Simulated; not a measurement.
# CaSi2N2: what a guessed cell relaxes into

Where does this trial cell of CaSi2N2 go when cell and atoms are let free?

Method: DFT PBE, scalar-relativistic, plane waves, PAW.

**1. The system as given**

Symmetry: I4/mmm, No. 139, tetragonal system. The conventional cell has a = 5.327 Å, b = 5.327 Å, c = 5.272 Å, α = 90.00°, β = 90.00°, γ = 90.00°. Ca (site symmetry 4/mmm) is surrounded by 4 Si at 2.66 Å and 8 N at 2.97 Å. Si (site symmetry mmm) has 2 N at 1.32 Å in its first shell of neighbours. N (site symmetry -4m2) is surrounded by 2 Si at 1.32 Å.

Coordinates:

```xyz
5
Lattice="-2.6634 2.6634 2.6360 2.6634 -2.6634 2.6360 2.6634 2.6634 -2.6360" Properties=species:S:1:pos:R:3 pbc="T T T"
Ca    0.0000    0.0000    2.6360
Si    0.0000    2.6634    0.0000
Si    2.6634    0.0000    0.0000
N     0.0000    2.6634    1.3180
N     2.6634    0.0000    1.3180
```

Recipe of the guess: random cell by space group and Wyckoff sites (I4/mmm, No. 139). Its size is a rough estimate.

**2. A first look at the guess**

input.yaml

```yaml
crystal:
  lattice:
    - [-2.66340614, 2.66340614, 2.63602933]
    - [2.66340614, -2.66340614, 2.63602933]
    - [2.66340614, 2.66340614, -2.63602933]
  atoms:
    - { symbol: Ca, position: [0.5, 0.5, 0.0] }
    - { symbol: Si, position: [0.5, 0.0, 0.5] }
    - { symbol: Si, position: [0.0, 0.5, 0.5] }
    - { symbol: "N", position: [0.75, 0.25, 0.5] }
    - { symbol: "N", position: [0.25, 0.75, 0.5] }
basis:
  ecutwfc: 420
kpoints:
  mp_grid: { grid: [4, 4, 4] }
hamiltonian:
  xc: pbe
scf:
  occupations: { method: gaussian, width: 0.1 }
  lower_state_search: "off"
output:
  forces: true
  stress: true
  eigenvalues: true
```

Started as:

```
dft run input.yaml --threads 1 --pin off --max-ram 2560MiB --backend cpu --events-out ev --progress --plain --runs-dir out
```

The log of the run, shortened:

```text
[...]
SCF converged after 6 iterations
Free energy (F): -3837.887388 eV
[...]
E sigma→0 (E₀):  -3837.882158 eV
Entropy (-TS):   -0.010458 eV (-2.092 meV/atom)
Fermi energy:    9.066105 eV
[...]
--- Forces (eV/Å), atoms counted from 1 ---
  atom   1  Ca    -0.00000000     0.00000000     0.00000000
  atom   2  Si     0.00000000     0.00000000     0.00000000
  atom   3  Si     0.00000000     0.00000000     0.00000000
  atom   4  N      0.00000000    -0.00000000     0.00000000
  atom   5  N     -0.00000000     0.00000000     0.00000000
[...]
--- Stress (GPa, compression-positive) ---
       13.844423       0.000000       0.000000
        0.000000      13.844423      -0.000000
        0.000000       0.000000     339.505582
  P = ⅓ Tr σ = 122.3981 GPa (1223.981 kbar)
--- Band table (eV; the first three rows and the last of 13) ---
  k-point 0: bands = ["-32.4985", "-13.6927", "-13.6927", "-13.5341", "-11.5313", "-9.4296", "-3.4308", "0.4021", "1.3832", "1.3832", "2.1388", "2.1388", "5.7674", "8.4460", "8.4460", "8.9499", "10.1603", "10.8439", "12.5187"]
[...]
```

It took 3.7 s on 1 thread of Intel Xeon at 2.50GHz (Skylake/Cascade Lake), shared host; peak memory 0.34 GiB.

From the probe: pressure 122.4 GPa, largest force 0.00 eV/Å, gap on this mesh none (metal). A guess like this is first relaxed loosely on the coarse mesh.

**3. Spin check on a coarse mesh**

Edit input.yaml of step 2 so:

```diff
@@ -9,4 +9,4 @@
     - { symbol: Si, position: [0.0, 0.5, 0.5] }
-    - { symbol: "N", position: [0.75, 0.25, 0.5] }
-    - { symbol: "N", position: [0.25, 0.75, 0.5] }
+    - { symbol: "N", position: [0.75, 0.25, 0.5], spin: 1.0 }
+    - { symbol: "N", position: [0.25, 0.75, 0.5], spin: 1.0 }
 basis:
@@ -24 +24,4 @@
   eigenvalues: true
+  populations: true
+magnetization:
+  spin_polarized: true
```

Started as:

```
dft run input.yaml --threads 1 --pin off --max-ram 2560MiB --backend cpu --events-out ev --progress --plain --runs-dir out
```

The log of the run, shortened:

```text
[...]
SCF converged after 16 iterations
Magnetization: 0.0000 μB (14.0000 up, 14.0000 down)
Absolute magnetization: 0.0000 μB (∫|ρ↑−ρ↓|, with the PAW one-centre terms)
Spin contamination: 0.0000 ħ² per cell (⟨S²⟩ above its minimum at these occupations)
[...]
--- Löwdin populations: 5 sites ---
  site symbol       q [e]    m [muB]
     0     Ca      8.4886    -0.0000
     1     Si      3.1834     0.0000
     2     Si      3.1834     0.0000
     3      N      6.1455     0.0000
     4      N      6.1455     0.0000
  spilling = 0.030485 (of n_electrons = 28.000000)
```

It took 12 s on 1 thread of Intel Xeon at 2.50GHz (Skylake/Cascade Lake), shared host; peak memory 0.36 GiB.

Site by site:

```
atom  Löwdin electrons
 Ca1              8.49
 Si2              3.18
 Si3              3.18
  N4              6.15
  N5              6.15
```

The Löwdin counts miss 0.85 of the 28 electrons, which the atomic orbitals do not span, so they are no charges.

The same cell is solved with trial moments on N. The largest site moment that stays is 0.00 μB and the cell's total 0.00 μB. The workflow keeps spin only above 0.25 μB on a site, so the next run goes without spin.

**4. Rough relaxation on the coarse mesh**

Edit input.yaml of step 3 so:

```diff
@@ -9,4 +9,4 @@
     - { symbol: Si, position: [0.0, 0.5, 0.5] }
-    - { symbol: "N", position: [0.75, 0.25, 0.5], spin: 1.0 }
-    - { symbol: "N", position: [0.25, 0.75, 0.5], spin: 1.0 }
+    - { symbol: "N", position: [0.75, 0.25, 0.5] }
+    - { symbol: "N", position: [0.25, 0.75, 0.5] }
 basis:
@@ -24,4 +24,6 @@
   eigenvalues: true
-  populations: true
-magnetization:
-  spin_polarized: true
+relax:
+  adjacent_minimum: "off"
+  f_tol: 0.04
+  max_steps: 70
+  cell: { stress_tol: 0.4 }
```

Started as:

```
dft run input.yaml --threads 1 --pin off --max-ram 2560MiB --backend cpu --events-out ev --progress --plain --runs-dir out
```

The log of the run:

```text
Warning: RAYON_NUM_THREADS=1 ignored (pool sized by the plan → 1); use --threads N
Engine: dft, x86_64-unknown-linux-gnu
Pseudopotentials: kind: paw
Pseudopotential: Ca, paw, valence charge 10, recommended cutoff 420 eV (normal), Ca.paw
Pseudopotential: Si, paw, valence charge 4, recommended cutoff 420 eV (normal), Si.paw
Pseudopotential: N, paw, valence charge 5, recommended cutoff 420 eV (normal), N.paw
Functional definition: PBE
  parameter kappa = 0.804
  parameter beta = 0.06672455060314922
  exchange = pbe_x(kappa = kappa, mu = beta*pi^2/3)
  correlation = pbe_c(beta = beta)
Crystal: 5 atoms, lattice volume = 74.797 Å³
Basis set: ecut = 420 eV, 1481 PW (Γ), exchange–correlation on 64×64×64 points (8 copies of the dense FFT grid, shifted against one another)
Bands: 19, of which v1, the nominal top of the filled ones, is band 14 counted from 1 (13 counted from 0)
Symmetry: 16 space group operations
Space group: I4/mmm (ITA 139), of the structure as read, at distance tolerance 4.2e-5 Å
k-points: 13 of 64
Non-local potential: Ca, projectors of the file, l = 0: 3, l = 1: 2, l = 2: 2
Non-local potential: Si, projectors of the file, l = 0: 2, l = 1: 2, l = 2: 2
Non-local potential: N, projectors of the file, l = 0: 2, l = 1: 2, l = 2: 1
PAW form: soft (Blöchl's): semilocal exchange-correlation on the pseudo side does not see the compensation charge
PAW one-centre angular grid: Ca, 110 points (default); XC on 64 Gauss nodes
PAW one-centre angular grid: Si, 110 points (default); XC on 64 Gauss nodes
PAW one-centre angular grid: N, 110 points (default); XC on 64 Gauss nodes
Initial density: superposition of atomic densities (neutral atoms: chi_scale 0, normalization atom), corrected by the library's trained network
Initial wavefunctions: pseudopotential atomic-orbital guess
Functional: x = pbe(κ = 0.804, μ = 0.2195149727645171), c = pbe(β = 0.06672455060314922)
SCF iter   1: F=—  HF=-3837.900025 eV  |F-HF|=—  |Δ(HF+E_count)|=         —  Δρ=1.10e-2  dr2=1.52e-1  ethr=1.77e-3  ⟨swp⟩=6.2  Hψ=1463  notcnv=0
preconditioner: auto → none  [insulator: Δε(μ)=0.218 eV  Ē_g=8.321 eV  σ=0.100 eV  W_gap=0.64  n_scr=12 (ndim 8)  ℏωp=17.2 eV  f_vac=0.000  D(μ)=2.13/eV (n_scr^D=12)  ε∞_Penn≈5.3]
SCF iter   2: F=—  HF=-3837.881776 eV  |F-HF|=—  |Δ(HF+E_count)|=   1.82e-2  Δρ=5.16e-3  dr2=1.29e-2  ethr=5.43e-4  ⟨swp⟩=3.4  Hψ=529  notcnv=0  defer=8
SCF iter   3: F=—  HF=-3837.885431 eV  |F-HF|=—  |Δ(HF+E_count)|=   3.65e-3  Δρ=2.25e-3  dr2=2.21e-3  ethr=4.61e-5  ⟨swp⟩=2.1  Hψ=439  notcnv=0  defer=8
SCF iter   4: F=—  HF=-3837.887313 eV  |F-HF|=—  |Δ(HF+E_count)|=   1.88e-3  Δρ=4.00e-4  dr2=6.59e-5  ethr=7.89e-6  ⟨swp⟩=2.9  Hψ=392  notcnv=0  defer=8
SCF iter   5: F=—  HF=-3837.887385 eV  |F-HF|=—  |Δ(HF+E_count)|=   7.19e-5  Δρ=8.09e-5  dr2=2.66e-6  ethr=2.35e-7  ⟨swp⟩=2.1  Hψ=407  notcnv=0  defer=8
SCF iter   6: F=-3837.887388 eV  HF=-3837.887388 eV  |F-HF|=8.77e-8  |Δ(HF+E_count)|=   2.66e-6  Δρ=1.38e-5  dr2=9.22e-8  ethr=3.57e-10  ⟨swp⟩=6.3  Hψ=1402  notcnv=0
SCF 1 converged in 6 iterations: F = -3837.887388 eV  dr2 = 9.22e-8
relax step   1: F+E_penalty+E_count = -3837.88738764 eV  Δ(F+E_penalty+E_count) = +0.000e0 eV  max|allowed force component| = 8.327e-18 eV/Å  Δτ_max = 0.0000 Å  P = +122.398 GPa  Ω = 74.797 Å³  (6 SCF iters, dr2 threshold 1.00e-7 eV, accepted)
Crystal: 5 atoms, lattice volume = 78.979 Å³
Basis set: ecut = 420 eV, 1513 PW (Γ), exchange–correlation on 64×64×64 points (8 copies of the dense FFT grid, shifted against one another)
Initial density: handed on by an earlier stage of this run
Initial wavefunctions: those handed on with the density
SCF iter   1: F=—  HF=-3844.667390 eV  |F-HF|=—  |Δ(HF+E_count)|=         —  Δρ=3.86e-2  dr2=1.12e0  ethr=3.10e-3  ⟨swp⟩=5.2  Hψ=1109  notcnv=0
preconditioner: auto → none  [insulator: Δε(μ)=0.132 eV  Ē_g=7.849 eV  σ=0.100 eV  W_gap=0.63  n_scr=14 (ndim 8)  ℏωp=16.7 eV  f_vac=0.000  D(μ)=2.22/eV (n_scr^D=12)  ε∞_Penn≈5.5]
SCF iter   2: F=—  HF=-3844.358079 eV  |F-HF|=—  |Δ(HF+E_count)|=   3.09e-1  Δρ=7.05e-3  dr2=2.49e-2  ethr=3.10e-3  ⟨swp⟩=2.1  Hψ=499  notcnv=0  defer=6
SCF iter   3: F=—  HF=-3844.350687 eV  |F-HF|=—  |Δ(HF+E_count)|=   7.39e-3  Δρ=2.27e-3  dr2=2.00e-3  ethr=8.91e-5  ⟨swp⟩=2.1  Hψ=419  notcnv=0  defer=9
SCF iter   4: F=—  HF=-3844.350400 eV  |F-HF|=—  |Δ(HF+E_count)|=   2.87e-4  Δρ=6.18e-4  dr2=2.47e-4  ethr=7.13e-6  ⟨swp⟩=2.2  Hψ=410  notcnv=0  defer=9
SCF iter   5: F=—  HF=-3844.350382 eV  |F-HF|=—  |Δ(HF+E_count)|=   1.79e-5  Δρ=9.09e-5  dr2=2.58e-6  ethr=8.81e-7  ⟨swp⟩=2.0  Hψ=398  notcnv=0  defer=9
SCF iter   6: F=-3844.350387 eV  HF=-3844.350386 eV  |F-HF|=1.34e-7  |Δ(HF+E_count)|=   4.05e-6  Δρ=2.46e-5  dr2=1.73e-7  ethr=1.79e-9  ⟨swp⟩=7.8  Hψ=1173  notcnv=0
SCF 2 converged in 6 iterations: F = -3844.350387 eV  dr2 = 1.73e-7
relax step   2: F+E_penalty+E_count = -3844.35038659 eV  Δ(F+E_penalty+E_count) = -6.463e0 eV  max|allowed force component| = 1.110e-17 eV/Å  Δτ_max = 0.0000 Å  P = +84.333 GPa  Ω = 78.979 Å³  energy of the carried Pulay correction = -5.506e-3 eV  (6 SCF iters, dr2 threshold 5.00e-7 eV, accepted)
Crystal: 5 atoms, lattice volume = 83.377 Å³
Basis set: ecut = 420 eV, 1577 PW (Γ), exchange–correlation on 64×64×64 points (8 copies of the dense FFT grid, shifted against one another)
SCF iter   1: F=—  HF=-3848.913574 eV  |F-HF|=—  |Δ(HF+E_count)|=         —  Δρ=3.28e-2  dr2=8.89e-1  ethr=3.10e-3  ⟨swp⟩=5.4  Hψ=1130  notcnv=0
preconditioner: auto → Kerker (q_TF=auto, 2.275 Å⁻¹)  [metal: Δε(μ)=0.096 eV  Ē_g=7.568 eV  σ=0.100 eV  W_gap=0.44  n_scr=14 (ndim 8)  ℏωp=16.3 eV  f_vac=0.000  D(μ)=1.40/eV (n_scr^D=12)]
SCF iter   2: F=—  HF=-3848.680663 eV  |F-HF|=—  |Δ(HF+E_count)|=   2.33e-1  Δρ=7.41e-3  dr2=2.75e-2  ethr=3.10e-3  ⟨swp⟩=2.2  Hψ=500  notcnv=0  defer=6
preconditioner: auto → none  [insulator: Δε(μ)=0.236 eV  Ē_g=7.795 eV  σ=0.100 eV  W_gap=0.66  n_scr=14 (ndim 8)  ℏωp=16.3 eV  f_vac=0.000  D(μ)=1.55/eV (n_scr^D=12)  ε∞_Penn≈5.4]
SCF iter   3: F=—  HF=-3848.670726 eV  |F-HF|=—  |Δ(HF+E_count)|=   9.94e-3  Δρ=2.80e-3  dr2=3.23e-3  ethr=9.81e-5  ⟨swp⟩=2.5  Hψ=431  notcnv=0  defer=8
SCF iter   4: F=—  HF=-3848.669782 eV  |F-HF|=—  |Δ(HF+E_count)|=   9.44e-4  Δρ=6.59e-4  dr2=4.43e-4  ethr=1.15e-5  ⟨swp⟩=2.5  Hψ=401  notcnv=0  defer=8
SCF iter   5: F=—  HF=-3848.669650 eV  |F-HF|=—  |Δ(HF+E_count)|=   1.32e-4  Δρ=1.01e-4  dr2=4.90e-6  ethr=1.58e-6  ⟨swp⟩=2.0  Hψ=421  notcnv=0  defer=9
SCF iter   6: F=-3848.669654 eV  HF=-3848.669654 eV  |F-HF|=3.07e-7  |Δ(HF+E_count)|=   3.39e-6  Δρ=2.83e-5  dr2=2.96e-7  ethr=1.79e-9  ⟨swp⟩=8.6  Hψ=1229  notcnv=0
SCF 3 converged in 6 iterations: F = -3848.669654 eV  dr2 = 2.96e-7
relax step   3: F+E_penalty+E_count = -3848.66965403 eV  Δ(F+E_penalty+E_count) = -4.319e0 eV  max|allowed force component| = 9.714e-18 eV/Å  Δτ_max = 0.0000 Å  P = +55.843 GPa  Ω = 83.377 Å³  energy of the carried Pulay correction = -1.098e-2 eV  (6 SCF iters, dr2 threshold 5.00e-7 eV, accepted)
[... from here on, the SCF cycles and remarks between the steps are left out ...]
relax step   4: F+E_penalty+E_count = -3851.43388100 eV  Δ(F+E_penalty+E_count) = -2.764e0 eV  max|allowed force component| = 4.684e-18 eV/Å  Δτ_max = 0.0000 Å  P = +34.702 GPa  Ω = 88.181 Å³  energy of the carried Pulay correction = -1.663e-2 eV  (6 SCF iters, dr2 threshold 5.00e-7 eV, accepted)
relax step   5: F+E_penalty+E_count = -3853.06259930 eV  Δ(F+E_penalty+E_count) = -1.629e0 eV  max|allowed force component| = 2.082e-18 eV/Å  Δτ_max = 0.0000 Å  P = +18.936 GPa  Ω = 93.749 Å³  energy of the carried Pulay correction = -2.279e-2 eV  (6 SCF iters, dr2 threshold 5.00e-7 eV, accepted)
relax step   6: F+E_penalty+E_count = -3853.86855757 eV  Δ(F+E_penalty+E_count) = -8.060e-1 eV  max|allowed force component| = 1.578e-29 eV/Å  Δτ_max = 0.0000 Å  P = +6.526 GPa  Ω = 102.122 Å³  energy of the carried Pulay correction = -3.143e-2 eV  (6 SCF iters, dr2 threshold 5.00e-7 eV, accepted)
relax step   7: F+E_penalty+E_count = -3854.01659650 eV  Δ(F+E_penalty+E_count) = -1.480e-1 eV  max|allowed force component| = 3.469e-18 eV/Å  Δτ_max = 0.0000 Å  P = -0.001 GPa  Ω = 107.270 Å³  energy of the carried Pulay correction = -3.630e-2 eV  (6 SCF iters, dr2 threshold 5.00e-7 eV, accepted)
relax step   8: F+E_penalty+E_count = -3854.01998533 eV  Δ(F+E_penalty+E_count) = -3.389e-3 eV  max|allowed force component| = 3.123e-18 eV/Å  Δτ_max = 0.0000 Å  P = -0.121 GPa  Ω = 108.747 Å³  energy of the carried Pulay correction = -3.772e-2 eV  (5 SCF iters, dr2 threshold 5.00e-7 eV, accepted)
relax step   9: F+E_penalty+E_count = -3854.42736418 eV  Δ(F+E_penalty+E_count) = -4.074e-1 eV  max|allowed force component| = 1.735e-18 eV/Å  Δτ_max = 0.0000 Å  P = +2.973 GPa  Ω = 108.747 Å³  stress off target by 5.37e0 GPa  SCF on the basis re-selected at this cell (its energy is not comparable with the rows above)  (6 SCF iters)
relax step  10: F+E_penalty+E_count = -3854.46900223 eV  Δ(F+E_penalty+E_count) = -4.164e-2 eV  max|allowed force component| = 6.939e-19 eV/Å  Δτ_max = 0.0000 Å  P = +0.824 GPa  Ω = 113.264 Å³  energy of the carried Pulay correction = -5.345e-3 eV  (6 SCF iters, dr2 threshold 5.00e-7 eV, accepted)
relax step  11: F+E_penalty+E_count = -3854.46995305 eV  Δ(F+E_penalty+E_count) = -9.508e-4 eV  max|allowed force component| = 1.301e-19 eV/Å  Δτ_max = 0.0000 Å  P = -0.085 GPa  Ω = 115.766 Å³  energy of the carried Pulay correction = -9.109e-3 eV  (5 SCF iters, dr2 threshold 5.00e-7 eV, accepted)
iter 1 solved again at ethr=6.23e-8 eV; its pass at ethr=3.10e-3 eV (dr2=1.74e-5 eV) is discarded
SCF iter   1: F=—  HF=-3854.479636 eV  |F-HF|=—  |Δ(HF+E_count)|=         —  Δρ=2.40e-4  dr2=1.38e-5  ethr=6.23e-8  ⟨swp⟩=3.5  Hψ=2239  notcnv=0
preconditioner: auto → LDOS  [metal: Δε(μ)=0.046 eV  Ē_g=6.149 eV  σ=0.100 eV  W_gap=0.25  n_scr=14 (ndim 8)  ℏωp=13.8 eV  f_vac=0.061  D(μ)=2.78/eV (n_scr^D=14)  β→1.0]
SCF iter   2: F=—  HF=-3854.479660 eV  |F-HF|=—  |Δ(HF+E_count)|=   2.43e-5  Δρ=6.11e-5  dr2=2.97e-6  ethr=4.94e-8  ⟨swp⟩=2.0  Hψ=379  notcnv=0
SCF iter   3: F=—  HF=-3854.479660 eV  |F-HF|=—  |Δ(HF+E_count)|=   3.43e-7  Δρ=8.76e-6  dr2=2.81e-8  ethr=1.06e-8  ⟨swp⟩=2.0  Hψ=342  notcnv=0
SCF iter   4: F=—  HF=-3854.479660 eV  |F-HF|=—  |Δ(HF+E_count)|=   2.79e-8  Δρ=2.09e-6  dr2=5.41e-9  ethr=1.14e-11  ⟨swp⟩=6.9  Hψ=1187  notcnv=0
SCF iter   5: F=-3854.479660 eV  HF=-3854.479660 eV  |F-HF|=4.67e-10  |Δ(HF+E_count)|=  3.58e-10  Δρ=9.02e-7  dr2=7.86e-10  ethr=1.14e-11  ⟨swp⟩=4.0  Hψ=760  notcnv=0
SCF 12 converged in 5 iterations: F = -3854.479660 eV  dr2 = 7.86e-10
relax step  12: F+E_penalty+E_count = -3854.47965990 eV  Δ(F+E_penalty+E_count) = -9.707e-3 eV  max|allowed force component| = 5.204e-19 eV/Å  Δτ_max = 0.0000 Å  P = -0.066 GPa  Ω = 115.766 Å³  stress off target by 1.02e-1 GPa  SCF on the basis re-selected at this cell (its energy is not comparable with the rows above)  (5 SCF iters)
basis re-selected at this cell: Δ(F+E_penalty+E_count) = -9.707e-3 eV, ΔP = +0.020 GPa vs the last step (what re-selecting the basis moved, of the pressure what is left beyond the Pulay correction that the steps carried, after the strain that the cell walked since its last selection, with what the two solves' SCF thresholds leave and, on support functions, any second-order correction that the steps lacked; it is no measure of the basis error at this ecutwfc). This SCF's stress stands 1.02e-1 GPa from its target on what of the cell is left free (relax.cell.stress_tol is 4.00e-1 GPa) and its largest allowed force component is 5.20e-19 eV/Å (relax.f_tol is 4.00e-2 eV/Å): within both
SCF converged after 5 iterations
Free energy (F): -3854.479660 eV
Harris-Foulkes:  -3854.479660 eV  (|F-HF|=4.67e-10)
Internal energy: -3854.465762 eV  (E = F + TS)
E sigma→0 (E₀):  -3854.472711 eV
Entropy (-TS):   -0.013898 eV (-2.780 meV/atom)
Fermi energy:    4.239743 eV
--- Per-component energies (eV) ---
  E_band       = -232.640367
  E_kinetic    = 616.047440
  E_local      = -1674.020328  (includes V_loc(G=0)·N_el)
  E_nonlocal   = 207.460042
  E_hartree    = 568.856776
  E_xc         = -365.107482
  E_vxc        = -413.563778  (∫ρ·V_xc dr)
  E_paw        = -2137.024954  (= ΣΔE_a)
  E_vpaw       = -106.278248  (= ΣTr[D̂ρ^β])
  E_aug_tail   = 0.000185  (compensation charges beyond the density's cutoff)
  E_ewald      = -1070.677440
  E_smearing   = -0.013898  (= −TS)
  E_closure    = -0.000000  (closes the sum)
  Σ components = -3854.479660   (vs F -3854.479660, Δ=0.00e0)
--- Forces (eV/Å), atoms counted from 1 ---
  atom   1  Ca     0.00000000     0.00000000     0.00000000
  atom   2  Si     0.00000000     0.00000000     0.00000000
  atom   3  Si     0.00000000     0.00000000     0.00000000
  atom   4  N      0.00000000    -0.00000000     0.00000000
  atom   5  N      0.00000000     0.00000000     0.00000000
  max |Σ_I F_I| component: 1.73e-18 eV/Å
--- Stress (GPa, compression-positive) ---
       -0.047410      -0.000000       0.000000
       -0.000000      -0.047410       0.000000
        0.000000       0.000000      -0.102057
  P = ⅓ Tr σ = -0.0656 GPa (-0.656 kbar)
--- Band table (eV; the first three rows and the last of 13) ---
  k-point 0: bands = ["-37.5590", "-18.6026", "-18.5624", "-18.5624", "-11.9109", "-10.9514", "-5.4445", "-2.3868", "0.3991", "0.3991", "0.8776", "0.9309", "0.9309", "3.6986", "3.6986", "5.6326", "5.8766", "6.3921", "7.7190"]
  k-point 1: bands = ["-37.5589", "-18.6032", "-18.5671", "-18.5639", "-11.8604", "-10.9743", "-5.4737", "-2.3768", "-0.4765", "0.3484", "0.9267", "1.2463", "1.6326", "3.1406", "4.0951", "5.7927", "6.2523", "6.8456", "7.3691"]
  k-point 2: bands = ["-37.5589", "-18.6038", "-18.5716", "-18.5653", "-11.8089", "-10.9969", "-5.5019", "-2.3663", "-0.9699", "0.2938", "0.9220", "1.6100", "2.1268", "2.6846", "4.5865", "5.9601", "6.1931", "6.9406", "7.3655"]
  k-point 12: bands = ["-37.5589", "-18.6064", "-18.5645", "-18.5645", "-11.7755", "-11.0315", "-5.7569", "-2.3248", "-0.5013", "-0.5013", "1.4921", "1.4921", "2.3936", "4.4055", "5.5236", "5.5236", "6.2931", "6.5973", "7.4174"]
--- Relaxed structure (10 steps of the walk, 10 accepted, 2 SCFs on fresh bases) ---
  F+E_penalty+E_count = -3854.47965990 eV   max|allowed force component| = 5.204e-19 eV/Å   (the final SCF, on the basis selected at the relaxed cell)
  cell:  # Å, volume = 115.7662 Å³
    - [-2.9100241418438095, 2.9100241418438095, 3.4176594703846286]
    - [2.9100241418438095, -2.9100241418438095, 3.4176594703846286]
    - [2.9100241418438095, 2.9100241418438095, -3.4176594703846286]
  atoms:
    - { symbol: Ca, position: [0.49999999999999994, 0.49999999999999994, -2.2762167002923614e-35] }
    - { symbol: Si, position: [0.5, -3.6706973089367334e-35, 0.5] }
    - { symbol: Si, position: [8.121591457320566e-35, 0.5, 0.5] }
    - { symbol: N, position: [0.75, 0.24999999999999997, 0.5] }
    - { symbol: N, position: [0.24999999999999997, 0.75, 0.5] }
```

Wall time 44 s (1 thread of Intel Xeon at 2.50GHz (Skylake/Cascade Lake), shared host); peak memory 0.39 GiB.

The steps of the relaxation:

| step | E - E(step 1) (eV/cell) | largest force component (eV/Å) | pressure (GPa) | volume (Å³) |
| --- | --- | --- | --- | --- |
| 1 | 0.0000 | 0.0000 | 122.40 | 74.80 |
| 2 | -6.4630 | 0.0000 | 84.33 | 78.98 |
| 3 | -10.7823 | 0.0000 | 55.84 | 83.38 |
| 4 | -13.5465 | 0.0000 | 34.70 | 88.18 |
| 5 | -15.1752 | 0.0000 | 18.94 | 93.75 |
| 6 | -15.9812 | 0.0000 | 6.53 | 102.12 |
| 7 | -16.1292 | 0.0000 | 0.00 | 107.27 |
| 8 | -16.1326 | 0.0000 | -0.12 | 108.75 |
| 9 | -16.5400 | 0.0000 | 2.97 | 108.75 |
| 10 | -16.5816 | 0.0000 | 0.82 | 113.26 |
| 11 | -16.5826 | 0.0000 | -0.09 | 115.77 |
| 12 | -16.5923 | 0.0000 | -0.07 | 115.77 |

Step 1 is the start. Steps 9, 12 each repeat the geometry before them on a plane-wave basis chosen anew, so the energy can jump there without any move.

Lengths and angles in the start's conventional setting:

|  | before | after | change |
| --- | --- | --- | --- |
| a (Å) | 5.327 | 5.820 | +9.3 % |
| b (Å) | 5.327 | 5.820 | +9.3 % |
| c (Å) | 5.272 | 6.835 | +29.7 % |
| volume (Å³/atom) | 14.96 | 23.15 | +54.8 % |
| shortest distance (Å) | 1.318 | 1.709 | +29.7 % |
| space group (0.01 Å) | I4/mmm | I4/mmm | same |

Forces and stress were held to the start's 16 operations: a distortion of lower symmetry was not tested.

(Continued in part 2 of 2.)
